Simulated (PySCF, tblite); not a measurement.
# C4H7BF2O: geometry, infrared bands and NMR shifts

Wanted: the infrared bands and NMR shifts of C4H7BF2O (`C=CO[C@H](C)B(F)F`), by calculation.

Programs: tblite 0.8.0 and PySCF 2.14.0, with density-fitted response routines of our own. Each step states its level of theory. These are calculated values for one molecule in the gas phase, unless marked as measured. Atoms are numbered from 0 throughout.

## (1) The molecule as given

15 atoms, charge 0, multiplicity 1; geometry from: force field or distance geometry start.

Bonds of the start (Å): C0–C1 1.33, C1–O2 1.38, O2–C3 1.42, C3–C4 1.53, C3–B5 1.59, B5–F6 1.46, B5–F7 1.45, C0–H8 1.09, C0–H9 1.07, C1–H10 1.08, C3–H11 1.12, C4–H12 1.12, C4–H13 1.10, C4–H14 1.10.

## (2) Optimising the geometry with GFN2-xTB

Job settings and geometry (Å):

```
{"job": {"kind": "relax", "xc": "GFN2-xTB", "basis": "xTB"}, "charge": 0, "multiplicity": 1}
C      2.312700     0.826300     0.210200
C      1.735600    -0.134400    -0.505600
O      0.610400    -0.821500    -0.095500
C     -0.611700    -0.198100     0.270200
C     -1.689200    -1.205900     0.673100
B     -1.142400     0.742200    -0.898400
F     -0.437300     0.738500    -2.180500
F     -1.811100     1.960400    -0.474500
H      1.925400     1.170400     1.165300
H      3.190100     1.292300    -0.189300
H      2.173500    -0.440200    -1.449000
H     -0.388500     0.396600     1.187100
H     -2.417800    -1.321100    -0.166200
H     -2.276900    -0.846700     1.530200
H     -1.177100    -2.151000     0.901200
```

Started as:

```
> OMP_NUM_THREADS=1 python probes_run.py task.json out
```

This one command runs all jobs of the session in turn.

What it wrote:

```text
step      E/eV     max force
  0    -732.21438    3.907
  1    -732.77893    2.636
  2    -732.93937    4.080
  3    -733.12665    1.100
  4    -733.17884    0.582
  5    -733.22912    0.501
  6    -733.23736    0.365
  7    -733.25699    0.341
  8    -733.26730    0.341
  9    -733.27702    0.218
 10    -733.28413    0.221
 11    -733.29190    0.240
 12    -733.29959    0.296
 13    -733.30907    0.303
 14    -733.32023    0.291
 15    -733.33147    0.242
 16    -733.34031    0.245
 17    -733.34863    0.277
 18    -733.35744    0.268
 19    -733.36604    0.227
 20    -733.37485    0.224
 21    -733.38425    0.291
 22    -733.39579    0.321
 23    -733.41162    0.301
 24    -733.43279    0.360
 25    -733.45230    0.345
 26    -733.46379    0.346
 27    -733.46548    0.592
 28    -733.47839    0.272
 29    -733.48495    0.218
 30    -733.49619    0.222
 31    -733.50192    0.220
 32    -733.50949    0.188
 33    -733.51451    0.141
 34    -733.51795    0.147
 35    -733.52079    0.209
 36    -733.52328    0.173
 37    -733.52584    0.090
 38    -733.52716    0.089
 39    -733.52892    0.116
 40    -733.53038    0.128
 41    -733.53231    0.113
 42    -733.53454    0.099
 43    -733.53699    0.136
 44    -733.53891    0.125
 45    -733.54008    0.073
 46    -733.54078    0.058
 47    -733.54147    0.060
 48    -733.54224    0.084
 49    -733.54311    0.092
 50    -733.54407    0.092
 51    -733.54508    0.095
 52    -733.54607    0.071
 53    -733.54689    0.067
 54    -733.54758    0.063
 55    -733.54830    0.064
 56    -733.54921    0.082
 57    -733.55035    0.101
 58    -733.55145    0.095
 59    -733.55249    0.076
 60    -733.55352    0.066
 61    -733.55439    0.057
 62    -733.55501    0.054
 63    -733.55549    0.059
 64    -733.55616    0.060
 65    -733.55713    0.092
 66    -733.55819    0.106
 67    -733.55912    0.087
 68    -733.56012    0.067
 69    -733.56151    0.088
 70    -733.56317    0.098
 71    -733.56459    0.091
 72    -733.56551    0.078
 73    -733.56619    0.083
 74    -733.56698    0.065
 75    -733.56787    0.059
 76    -733.56841    0.042
 77    -733.56871    0.045
 78    -733.56891    0.037
 79    -733.56909    0.030
 80    -733.56930    0.032
 81    -733.56944    0.036
 82    -733.56955    0.035
 83    -733.56968    0.032
 84    -733.56992    0.046
 85    -733.57035    0.062
 86    -733.57102    0.072
 87    -733.57178    0.095
 88    -733.57253    0.105
 89    -733.57346    0.098
 90    -733.57457    0.096
 91    -733.57578    0.106
 92    -733.57645    0.140
 93    -733.57710    0.051
 94    -733.57746    0.042
 95    -733.57793    0.042
 96    -733.57822    0.028
 97    -733.57834    0.016
 98    -733.57838    0.014
 99    -733.57840    0.017
100    -733.57842    0.010
101    -733.57843    0.009
```

The steps of the relaxation: (not every step is listed)

| step | energy from step 0 (eV) | largest force (eV/Å) |
| --- | --- | --- |
| 0 | 0.0000 | 3.9067 |
| 1 | -0.5645 | 2.6358 |
| 2 | -0.7250 | 4.0797 |
| 3 | -0.9123 | 1.1001 |
| 4 | -0.9645 | 0.5818 |
| 5 | -1.0147 | 0.5009 |
| 6 | -1.0230 | 0.3655 |
| 7 | -1.0426 | 0.3408 |
| 8 | -1.0529 | 0.3410 |
| 16 | -1.1259 | 0.2452 |
| 24 | -1.2184 | 0.3599 |
| 32 | -1.2951 | 0.1877 |
| 40 | -1.3160 | 0.1276 |
| 48 | -1.3279 | 0.0844 |
| 56 | -1.3348 | 0.0818 |
| 64 | -1.3418 | 0.0597 |
| 72 | -1.3511 | 0.0782 |
| 80 | -1.3549 | 0.0317 |
| 88 | -1.3582 | 0.1049 |
| 96 | -1.3638 | 0.0276 |
| 97 | -1.3640 | 0.0163 |
| 98 | -1.3640 | 0.0144 |
| 99 | -1.3640 | 0.0168 |
| 100 | -1.3640 | 0.0102 |
| 101 | -1.3641 | 0.0092 |

Close pairs (by a distance rule), those that changed most:

| bond | before (Å) | after (Å) | change (Å) |
| --- | --- | --- | --- |
| B5–F6 | 1.463 | 1.312 | -0.151 |
| B5–F7 | 1.453 | 1.318 | -0.135 |
| C1–O2 | 1.381 | 1.349 | -0.032 |
| C4–H12 | 1.117 | 1.086 | -0.031 |
| C4–H13 | 1.100 | 1.086 | -0.013 |
| C3–H11 | 1.115 | 1.103 | -0.013 |
| C4–H14 | 1.099 | 1.087 | -0.012 |
| C3–B5 | 1.591 | 1.603 | +0.012 |

The end geometry stands in the next job.

## (3) Vibrational analysis with GFN2-xTB

Job settings and geometry (Å):

```
{"job": {"kind": "ir", "xc": "GFN2-xTB", "basis": "xTB"}, "charge": 0, "multiplicity": 1}
C      2.026674     0.954866    -0.161633
C      1.764404    -0.326231    -0.370640
O      0.618324    -0.997257    -0.135110
C     -0.478982    -0.251939     0.396441
C     -1.660555    -1.229536     0.487291
B     -0.863576     1.026567    -0.491101
F     -0.755932     1.073158    -1.797936
F     -1.421557     2.093308     0.046277
H      1.309358     1.648502     0.244322
H      2.990509     1.355878    -0.409719
H      2.503710    -1.004889    -0.773916
H     -0.217962     0.067048     1.419116
H     -1.915589    -1.592709    -0.504439
H     -2.523022    -0.732232     0.921415
H     -1.380218    -2.076544     1.107720
```

What it wrote:

```text
mode    cm-1     km/mol
  1      52.5      0.24
  2      80.1      0.64
  3     112.2      0.92
  4     160.5      0.65
  5     187.4      1.31
  6     205.6      4.27
  7     244.5      7.08
  8     318.6     15.35
  9     407.8      9.31
 10     501.8     44.99
 11     550.7     65.92
 12     614.1     13.73
 13     649.7      6.10
 14     709.2      1.47
 15     817.4     17.93
 16     902.1      9.63
 17     979.7     15.07
 18     982.7     24.82
 19    1017.0     27.50
 20    1066.8     17.64
 21    1113.7     49.07
 22    1167.5    125.08
 23    1221.3    179.85
 24    1270.0     35.53
 25    1284.9     21.34
 26    1287.3    148.56
 27    1312.4    278.36
 28    1390.2      9.66
 29    1406.1     20.37
 30    1469.0      5.72
 31    1487.6      6.86
 32    1703.6    191.38
 33    2845.9     42.40
 34    3044.3     13.33
 35    3050.8     12.53
 36    3053.4     18.14
 37    3071.0     11.07
 38    3106.5     48.83
 39    3162.2     20.52
```

Which atoms move in the most intense modes:

| cm⁻¹ | km/mol | atoms |
| --- | --- | --- |
| 551 | 65.9 | B5 54 % |
| 1114 | 49.1 | C3 25 %, C4 15 %, H13 13 %, O2 12 % |
| 1168 | 125.1 | O2 32 %, C1 31 % |
| 1221 | 179.8 | B5 40 %, H11 32 %, F7 16 % |
| 1287 | 148.6 | B5 35 %, H11 31 %, C3 13 %, F6 12 % |
| 1312 | 278.4 | B5 47 %, H11 31 % |
| 1704 | 191.4 | C1 52 %, C0 39 % |
| 3106 | 48.8 | H8 87 % |

## (4) Shielding tensors: PBE0/pcSseg-1

Settings changed since step 3:

```diff
@@ -1,2 +1,2 @@
-{"job": {"kind": "ir", "xc": "GFN2-xTB", "basis": "xTB"}, "charge": 0, "multiplicity": 1}
+{"job": {"kind": "nmr", "xc": "PBE0", "basis": "pcSseg-1"}, "charge": 0, "multiplicity": 1}
 C      2.026674     0.954866    -0.161633
```

Level: GIAO PBE0/pcSseg-1 NMR shielding, non-relativistic, gas phase.

What it wrote:

```text
coarse grid: 13032 points
cycle   1  E = -455.7806361004  dE =  1.008e+00  |g| = 7.723e-01  |ddm| = 3.340e+00
cycle   2  E = -455.7017964058  dE =  7.884e-02  |g| = 1.071e+00  |ddm| = 1.042e+00
cycle   3  E = -455.8836435022  dE = -1.818e-01  |g| = 9.186e-02  |ddm| = 6.178e-01
cycle   4  E = -455.8849627992  dE = -1.319e-03  |g| = 4.677e-02  |ddm| = 8.414e-02
cycle   5  E = -455.8853883859  dE = -4.256e-04  |g| = 1.586e-02  |ddm| = 4.278e-02
cycle   6  E = -455.8854434602  dE = -5.507e-05  |g| = 2.767e-03  |ddm| = 1.455e-02
cycle   7  E = -455.8854451883  dE = -1.728e-06  |g| = 4.459e-04  |ddm| = 2.380e-03
final grid: 128064 points
cycle   8  E = -455.9535683876  dE = -6.273e-05  |g| = 1.155e-02  |ddm| = 2.728e-02
cycle   9  E = -455.9535383573  dE =  3.003e-05  |g| = 1.738e-02  |ddm| = 1.642e-02
cycle  10  E = -455.9535930229  dE = -5.467e-05  |g| = 2.193e-03  |ddm| = 1.106e-02
cycle  11  E = -455.9535941299  dE = -1.107e-06  |g| = 2.971e-04  |ddm| = 2.020e-03
cycle  12  E = -455.9535941457  dE = -1.577e-08  |g| = 1.597e-04  |ddm| = 3.101e-04
cycle  13  E = -455.9535941517  dE = -6.018e-09  |g| = 2.472e-05  |ddm| = 1.198e-04
cycle  14  E = -455.9535941518  dE = -1.241e-10  |g| = 8.661e-06  |ddm| = 2.323e-05
converged SCF energy = -455.9535941518

GIAO shielding tensors (ppm)
atom      isotropic    diamagn.    paramagn.     s11        s22        s33       span
  0 C      100.704     260.541    -159.837     10.495    118.771    172.847    162.351
  1 C       25.684     250.248    -224.565    -83.428     54.939    105.540    188.968
  2 O      185.078     399.034    -213.956     75.827    216.351    263.055    187.228
  3 C      123.097     253.075    -129.979    100.610    106.082    162.598     61.987
  4 C      169.524     246.409     -76.885    153.747    168.283    186.542     32.796
  5 B       73.142     196.279    -123.137     47.178     85.910     86.337     39.159
  6 F      243.831     469.829    -225.998     71.867    275.118    384.507    312.640
  7 F      246.010     468.141    -222.131     78.604    291.274    368.153    289.548
  8 H       28.033      34.114      -6.081     24.871     27.274     31.954      7.082
  9 H       27.564      29.629      -2.065     25.973     26.318     30.400      4.427
 10 H       24.848      29.678      -4.830     21.425     26.210     26.909      5.484
 11 H       28.066      33.558      -5.492     25.530     27.328     31.341      5.811
 12 H       30.247      29.585       0.662     26.246     28.517     35.978      9.732
 13 H       30.556      28.651       1.905     26.026     28.667     36.976     10.951
 14 H       29.824      29.033       0.790     25.720     27.407     36.344     10.625
```

Wall time 29 s (1 thread of Arm Neoverse V1, shared host); peak memory 0.76 GiB.

Shifts follow as δ = σ(reference) − σ, with reference shieldings (ppm) from runs at the same level and on the same kind of geometry: ¹H TMS 31.72, ¹³C TMS 186.9, ¹⁹F CFCl3 170.9, ¹⁷O H2O 336.1, ¹¹B BF3·OEt2 100.1. The references are single molecules in the gas phase, so shifts against H2O, NH3, PH3, H3PO4 or CFCl3 are not on the usual liquid scales and can be off by tens of ppm. Atoms listed in one row are averaged.

| atoms | environment | σ (ppm) | δ (ppm) | δ scaled to CDCl3 |
| --- | --- | --- | --- | --- |
| C1 | alkene carbon bearing oxygen | 25.7 | 161.2 | 155.5 |
| C0 | β carbon of an enol-ether or enamine type C=C | 100.7 | 86.2 | 82.2 |
| C3 | sp3 CH bonded to B and O | 123.1 | 63.8 | 60.4 |
| C4 | methyl carbon | 169.5 | 17.4 | 15.1 |
| H10 | hydrogen on an alkene carbon bearing oxygen | 24.85 | 6.87 | 6.58 |
| H9 | hydrogen on a β carbon of an enol-ether or enamine type C=C | 27.56 | 4.15 | 4.02 |
| H8 | hydrogen on a β carbon of an enol-ether or enamine type C=C | 28.03 | 3.68 | 3.58 |
| H11 | hydrogen on an sp3 CH bonded to B and O | 28.07 | 3.65 | 3.55 |
| H12, H13, H14 | hydrogen on a methyl carbon | 30.21 | 1.51 | 1.53 |
| O2 | ether oxygen | 185.1 | 151.0 | – |
| B5 | boron bonded to C, 2 F | 73.1 | 26.9 | – |
| F6, F7 | fluorine bonded to B | 244.9 | -74.0 | – |

The scaled column applies a straight-line fit of computed shieldings to shifts measured in CDCl3, and one for carbons that bear F (root-mean-square error 0.16 ppm for H, 1.9 ppm for C).

The run also stored atomic charges by several schemes (e):

| atoms | Mulliken | IAO | Hirshfeld | ESP fit |
| --- | --- | --- | --- | --- |
| C0 | -0.33 | -0.43 | -0.15 | -0.63 |
| C1 | 0.13 | 0.07 | 0.03 | 0.08 |
| O2 | -0.46 | -0.32 | -0.10 | -0.30 |
| C3 | -0.20 | -0.09 | -0.02 | 0.15 |
| C4 | -0.25 | -0.41 | -0.12 | -0.55 |
| B5 | 0.76 | 0.71 | 0.30 | 0.68 |
| F6, F7 | -0.28 | -0.31 | -0.14 | -0.29 |

Mayer bond orders: C0–C1 1.86, C1–O2 1.07, O2–C3 0.84, C3–C4 1.06, C3–B5 0.90, B5–F6 1.15, B5–F7 1.11.

The fields below are evaluated on a grid from the run's orbitals.

Frontier orbitals at PBE0/pcSseg-1, with the share of their density that lies nearest to each atom:

| orbital | energy (eV) | lies on |
| --- | --- | --- |
| HOMO | -6.99 | C0 37 %; O2 26 %; C1 17 % |
| LUMO | -0.02 | B5 44 %; F6, F7 about 9 % each; H8 6 % |

ELF in a plane through or near 7 of the atoms.

Ten even steps from ' ' (0.00) to '@' (1.00):
```
                                                        
                                                        
                                                        
                        ..--++++--..                    
                        --##%%%%%%==..                  
                        --##**--%%++..                  
                ::**--  ..++####++::                    
              ..**@@@@..  ::::--::    ..++==            
        ##@@%%++##@@@@--  ##@@%%++..--@@@@@@##          
      ==@@@@@@@@++::++..  ++++--++**##@@@@@@%%..        
      --@@@@@@@@..==##::  ==::++##%%::##@@%%++          
        ++##**--**%%++==**####==****==**++::            
                --**++++##%%##::  **@@@@@@++            
              ..++**++::++%%##::  **@@@@@@**            
              ..====..  ..====..  ::%%@@##..            
                ....                ....                
                                                        
                                                        
                                                        
                                                        
```
The map spans 11.8 Å across and 10.1 Å up, centred on the molecule. Atoms in the plane (x, y in Å): C0 (-2.2, 0.1), C3 (0.6, -0.1), C4 (2.1, -0.5), F7 (0.5, 2.5), H9 (-3.3, 0.1), H13 (2.7, 0.2), H14 (2.3, -1.5).

log10 of the density (e/Å³) in the same plane.

Ten even steps from '0' (-4.0) to '9' (1.9):
```
0000000000000000000000000000
0000000000000011000000000000
0000000000001233220000000000
0000000000023455542000000000
0000000001134677653100000000
0000001122235689754200000000
0000122344445677653222100000
0001233455545566543333210000
0012345666655566655555321000
0013467787655677666775431000
0013456777655679777765431000
0012345567766776667765321000
0001233456666765556754321000
0000123455555655456654210000
0000012344444443334433100000
0000001233323332222221100000
0000000011110000000100000000
0000000000000000000000000000
0000000000000000000000000000
0000000000000000000000000000
```
The map spans 11.8 Å across and 10.1 Å up, centred on the molecule. Atoms in the plane (x, y in Å): C0 (-2.2, 0.1), C3 (0.6, -0.1), C4 (2.1, -0.5), F7 (0.5, 2.5), H9 (-3.3, 0.1), H13 (2.7, 0.2), H14 (2.3, -1.5).

On the surface of density 0.002 e/bohr³ the electrostatic potential runs from -0.94 V near O2 to 1.55 V near B5.

## (5) What came out

| quantity | value |
| --- | --- |
| strongest single infrared mode (GFN2-xTB) | 1312 cm⁻¹, 278 km/mol |
| zero-point energy (GFN2-xTB) | 68.6 kcal/mol |
| ¹³C shifts against TMS (PBE0/pcSseg-1) | 161.2, 86.2, 63.8, 17.4 ppm |
| ¹H shifts against TMS (PBE0/pcSseg-1, means over atoms taken as alike) | 6.87, 4.15, 3.68, 3.65, 1.51 ppm |
| ¹⁷O shifts against H2O (PBE0/pcSseg-1) | 151.0 ppm |
| ¹¹B shifts against BF3·OEt2 (PBE0/pcSseg-1) | 26.9 ppm |
| ¹⁹F shifts against CFCl3 (PBE0/pcSseg-1, means over atoms taken as alike) | -74.0 ppm |
| surface potential, least and greatest | -0.94 V and 1.55 V |

Relaxing lowered the energy by 1.364 eV in 101 steps; the close pair that moved most is B5–F6, from 1.463 to 1.312 Å. All 39 modes are real, so the xTB geometry is a minimum. The strongest single mode, at 1312 cm⁻¹, moves mainly B5 and H11. Unscaled tight-binding wavenumbers are off by several per cent, some by more. Its intensities can rank the bands wrongly. C1 (alkene carbon bearing oxygen) lies farthest downfield among carbon, at 161.2 ppm; an sp2 carbon further deshielded by the attached heteroatom. The most deshielded hydrogen is H10 (hydrogen on an alkene carbon bearing oxygen), at 6.87 ppm: olefinic region. At PBE0/pcSseg-1: The largest span, 301 ppm, is at F6, F7, where the paramagnetic term is -224 ppm.
